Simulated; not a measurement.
# CdP3: the cost of one run

Computed with an electronic-structure code (DFT r2SCAN, scalar-relativistic, plane waves, PAW, unless a step's input says otherwise).

**1. The starting structure**

The structure is cubic, space group Fm-3m (No. 225). Conventional cell: a = 7.015 Å, b = 7.015 Å, c = 7.015 Å, α = 90.00°, β = 90.00°, γ = 90.00°. Cd (site symmetry m-3m) is surrounded by 8 P at 3.04 Å. P (site symmetry m-3m) has 8 P at 3.04 Å as nearest neighbours. P (site symmetry -43m) has 4 Cd at 3.04 Å and 4 P at 3.04 Å as nearest neighbours.

As a file:

```
CELL_PARAMETERS angstrom
0.00000 3.50766 3.50766
3.50766 0.00000 3.50766
3.50766 3.50766 0.00000
ATOMIC_POSITIONS crystal
Cd 0.00000 0.00000 0.00000
P 0.50000 0.50000 0.50000
P 0.25000 0.25000 0.25000
P 0.75000 0.75000 0.75000
```

(A quick probe on a coarse mesh, which set the mesh and smearing, is not shown.)

**3. Rough relaxation on the coarse mesh**

File input.yaml:

```yaml
crystal:
  lattice:
    - [0.0, 3.5076588485, 3.5076588485]
    - [3.5076588485, 0.0, 3.5076588485]
    - [3.5076588485, 3.5076588485, 0.0]
  atoms:
    - { symbol: Cd, position: [0.0, 0.0, 0.0] }
    - { symbol: P, position: [0.5, 0.5, 0.5] }
    - { symbol: P, position: [0.25, 0.25, 0.25] }
    - { symbol: P, position: [0.75, 0.75, 0.75] }
basis:
  ecutwfc: 500
kpoints:
  mp_grid: { grid: [4, 4, 4] }
hamiltonian:
  xc: r2scan
scf:
  occupations: { method: gaussian, width: 0.1 }
  lower_state_search: "off"
output:
  forces: true
  stress: true
  eigenvalues: true
relax:
  adjacent_minimum: "off"
  f_tol: 0.04
  max_steps: 70
  cell: { stress_tol: 0.4 }
```

Run with:

```console
$ dft run input.yaml --threads 1 --pin off --max-ram 2560MiB --backend cpu --events-out ev --progress --plain --runs-dir out
```

Q: Estimate wall time and peak memory on 1 thread of Intel Xeon 6975P-C (Granite Rapids), shared host.

About 21 s, with a peak of 0.63 GiB.
